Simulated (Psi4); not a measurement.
# B3LYP/def2-SVP run of C3H3BN2 (SMILES CB(C#N)C#N)

What is the energy change on altering one bond length of C3H3BN2 at B3LYP/def2-SVP? 

Program for the calculation: Psi4 1.11.

1 further run of the same task is left out (set aside as unsound or not needed).

## Step 1: The structure to begin with

C3H3BN2: 9 atoms, total charge 0, spin state singlet. SMILES: `CB(C#N)C#N`. Geometry: relaxed at PBE0-D4/def2-TZVP.

Bond lengths: C1–B2 1.544 Å, B2–C3 1.532 Å, C3–N4 1.152 Å, B2–C5 1.532 Å, C5–N6 1.152 Å, C1–H7 1.102 Å, C1–H8 1.090 Å, C1–H9 1.090 Å. Some angles: C1–B2–C3 121.5°, C1–B2–C5 121.5°, C3–B2–C5 116.9°, B2–C3–N4 178.2°, B2–C5–N6 178.3°, B2–C1–H7 105.6°, B2–C1–H8 113.4°, B2–C1–H9 113.5°, H7–C1–H8 106.3°, H7–C1–H9 106.4°.

## Step 2: Energy and gradient at B3LYP/def2-SVP

File run.py:

```python
import numpy as np
from ase.calculators.psi4 import Psi4
from ase import Atoms

atoms = Atoms(['C', 'B', 'C', 'N', 'C', 'N', 'H', 'H', 'H'], positions=[
    [-0.394000, -0.580900, 0.985200],
    [0.161500, 0.158400, -0.251000],
    [0.828000, -0.599000, -1.404100],
    [1.327400, -1.198500, -2.252300],
    [0.022200, 1.676300, -0.406500],
    [-0.094800, 2.819700, -0.490600],
    [-1.433900, -0.843700, 0.730200],
    [0.116700, -1.521300, 1.194100],
    [-0.444700, 0.042800, 1.878000],
])
calc = Psi4(atoms=atoms, method='b3lyp', basis='def2-SVP', memory='1600MB', num_threads=1, charge=0, multiplicity=1, label='c3h3bn2')
calc.psi4.set_options({'puream': True, 'e_convergence': 1e-09, 'd_convergence': 1e-08, 'scf_type': 'pk', 'dft_radial_points': 99, 'dft_spherical_points': 590})
atoms.calc = calc

forces = atoms.get_forces()
print(f'energy: {atoms.get_potential_energy():.6f} eV')
print('forces / eV A^-1')
print(np.round(forces, 5))
```

On the command line:

```console
$ python run.py
```

c3h3bn2.dat:

```text
[...]
  Running in c1 symmetry.
[...]
  Nuclear repulsion =  159.292905377625175
[...]
  Multiplicity = 1
[...]
  Nalpha       = 20
  Nbeta        = 20
[...]
    Number of basis functions: 99
[...]
   @RKS iter   1:  -249.95080127347097   -7.32947e-01   7.91310e-03 ADIIS/DIIS
[...]
   @RKS iter  12:  -250.27689817500075   -3.69482e-12   5.16044e-09 DIIS
[...]
    Orbital Energies [Eh]
    ---------------------
    Doubly Occupied:
       1A    -14.364006     2A    -14.363982     3A    -10.234235
       4A    -10.234160     5A    -10.210047     6A     -6.849199
       7A     -0.927842     8A     -0.925088     9A     -0.750395
      10A     -0.637883    11A     -0.545263    12A     -0.450416
      13A     -0.433996    14A     -0.433602    15A     -0.392922
      16A     -0.389566    17A     -0.384885    18A     -0.373370
      19A     -0.363998    20A     -0.361223
[...]
  @RKS Final Energy:  -250.27689817500075
   => Energetics <=
    Nuclear Repulsion Energy =            159.2929053776251749
    One-Electron Energy =                -651.4464593700225805
    Two-Electron Energy =                 270.2841561571938769
    DFT Exchange-Correlation Energy =     -28.4075003397972203
    Empirical Dispersion Energy =           0.0000000000000000
    VV10 Nonlocal Energy =                  0.0000000000000000
    Total Energy =                       -250.2768981750007526
[...]
 Multipole Moments:
 ------------------------------------------------------------------------------------
     Multipole            Electronic (a.u.)      Nuclear  (a.u.)        Total (a.u.)
 ------------------------------------------------------------------------------------
 L = 1.  Multiply by 2.5417464519 to convert [e a0] to [Debye]
 Dipole X            :          1.8347226           -2.3491844           -0.5144618
 Dipole Y            :          2.3390232           -2.9990612           -0.6600379
 Dipole Z            :         -3.8454612            4.9336551            1.0881939
 Magnitude           :                                                    1.3727661
[...]
  -Total Gradient:
     Atom            X                  Y                   Z
    ------   -----------------  -----------------  -----------------
       1       -0.000352374834    -0.000033431886    -0.000197231831
       2       -0.000458018134    -0.000413578366     0.000526170442
       3        0.007714425472    -0.008764322849    -0.013094125275
       4       -0.010546164877     0.012419590940     0.017972299150
       5       -0.001576995429     0.017565205942    -0.001635815714
       6        0.002387848328    -0.024194431823     0.001984339787
       7        0.005327084657     0.001319845259     0.001286307899
       8       -0.002853845563     0.005466261094    -0.001486235639
       9        0.000357550772    -0.003367481931    -0.005350837416
[...]
```

Standard output:

```text
energy: -6810.381289 eV
forces / eV A^-1
[[ 0.01812  0.00172  0.01014]
 [ 0.02355  0.02127 -0.02706]
 [-0.39669  0.45068  0.67333]
 [ 0.54231 -0.63864 -0.92417]
 [ 0.08109 -0.90324  0.08412]
 [-0.12279  1.24413 -0.10204]
 [-0.27393 -0.06787 -0.06614]
 [ 0.14675 -0.28109  0.07643]
 [-0.01839  0.17316  0.27515]]
```

Wall time 19 s (1 thread of AMD EPYC 9R45 (Zen 5), shared host); peak memory 0.8 GiB.

## Step 3: The distorted shape

File c3h3bn2.xyz:

```xyz
9
C3H3BN2
C     -0.649357    -0.110688     0.880747
B     -0.093857     0.628612    -0.355453
C      0.572643    -0.128788    -1.508553
N      1.072043    -0.728288    -2.356753
C     -0.233157     2.146512    -0.510953
N     -0.350157     3.289912    -0.595053
H     -1.689257    -0.373488     0.625747
H      0.116700    -1.521300     1.194100
H     -0.700057     0.513012     1.773547
```

File c3h3bn2.py:

```python
import psi4

psi4.set_memory('1600 MB')
psi4.set_num_threads(1)
psi4.core.set_output_file('c3h3bn2.out', False)

with open('c3h3bn2.xyz') as f:
    atoms = ''.join(f.readlines()[2:])
mol = psi4.geometry('0 1\n' + atoms + 'symmetry c1\nno_reorient\nno_com')

psi4.set_options({
    'puream': True,
    'e_convergence': 1e-09,
    'd_convergence': 1e-08,
    'scf_type': 'pk',
    'dft_radial_points': 99,
    'dft_spherical_points': 590,
})

e_tot, wfn = psi4.gradient("b3lyp/def2-SVP", return_wfn=True)
print('gradient / Eh bohr^-1')
print(e_tot.np.round(6))
print(f'energy = {wfn.energy():.10f} Eh')
```

On the command line:

```console
$ python c3h3bn2.py
```

c3h3bn2.out, shortened:

```text
[...]
  Running in c1 symmetry.
[...]
  Nuclear repulsion =  157.710641589442361
[...]
  Multiplicity = 1
[...]
  Nalpha       = 20
  Nbeta        = 20
[...]
    Number of basis functions: 99
[...]
   @RKS iter   1:  -249.83047539082023   -7.68034e-01   8.03542e-03 ADIIS/DIIS
[...]
   @RKS iter  13:  -250.20363244554250   -1.19371e-12   4.68169e-09 DIIS
[...]
  @RKS Final Energy:  -250.20363244554250
   => Energetics <=
    Nuclear Repulsion Energy =            157.7106415894423606
    One-Electron Energy =                -648.2487580238062037
    Two-Electron Energy =                 268.6373858136346371
    DFT Exchange-Correlation Energy =     -28.3029018248133220
    Empirical Dispersion Energy =           0.0000000000000000
    VV10 Nonlocal Energy =                  0.0000000000000000
    Total Energy =                       -250.2036324455424960
[...]
 Multipole Moments:
 ------------------------------------------------------------------------------------
     Multipole            Electronic (a.u.)      Nuclear  (a.u.)        Total (a.u.)
 ------------------------------------------------------------------------------------
 L = 1.  Multiply by 2.5417464519 to convert [e a0] to [Debye]
 Dipole X            :         -1.4105323            0.8543017           -0.5562305
 Dipole Y            :        -59.3996427           58.8363735           -0.5632692
 Dipole Z            :         49.5918745          -48.5264038            1.0654707
 Magnitude           :                                                    1.3273630
[...]
  -Total Gradient:
     Atom            X                  Y                   Z
    ------   -----------------  -----------------  -----------------
       1       -0.034627598737     0.062744708357    -0.012241841150
       2       -0.006464602914     0.006977226467     0.000607567847
       3        0.008883279140    -0.009111389850    -0.012536822467
       4       -0.010678022030     0.012239623982     0.017954096331
       5       -0.001271768409     0.017939965100    -0.003602476150
       6        0.002507158608    -0.024296773169     0.002165228132
       7        0.002125723289     0.009480007497    -0.000678225614
       8        0.042982705530    -0.078406779795     0.017009860158
       9       -0.003457335305     0.002431797549    -0.008675510164
[...]
```

The script printed:

```text
gradient / Eh bohr^-1
[[-0.034628  0.062745 -0.012242]
 [-0.006465  0.006977  0.000608]
 [ 0.008883 -0.009111 -0.012537]
 [-0.010678  0.01224   0.017954]
 [-0.001272  0.01794  -0.003602]
 [ 0.002507 -0.024297  0.002165]
 [ 0.002126  0.00948  -0.000678]
 [ 0.042983 -0.078407  0.01701 ]
 [-0.003457  0.002432 -0.008676]]
energy = -250.2036324455 Eh
```

It took 18 s on 1 thread of AMD EPYC 9R45 (Zen 5), shared host; peak memory 0.79 GiB.

## Step 4: Results

At B3LYP/def2-SVP:

| quantity | value |
| --- | --- |
| first shape: total energy | -250.27690 Eh |
| first shape: dipole moment | 3.49 D |
| first shape: HOMO energy | -9.83 eV |
| first shape: LUMO energy | -3.78 eV |
| first shape: HOMO–LUMO gap | 6.05 eV |
| first shape: largest force on an atom | 1.254 eV/Å |
| distorted shape: total energy | -250.20363 Eh |
| distorted shape: dipole moment | 3.37 D |
| distorted shape: HOMO energy | -9.63 eV |
| distorted shape: LUMO energy | -3.88 eV |
| distorted shape: HOMO–LUMO gap | 5.75 eV |
| distorted shape: largest force on an atom | 4.680 eV/Å |
| energy change with the C1–H8 bond stretched from 1.090 to 1.635 Å | 1.994 eV |

In words: With the C1–H8 bond stretched from 1.090 to 1.635 Å the energy rises by 1.99 eV (192 kJ/mol). The first shape isn't relaxed at this level, so the change isn't measured from a minimum. The largest force (first shape) is 1.25 eV/Å: the shape isn't a stationary point for this species at this level.
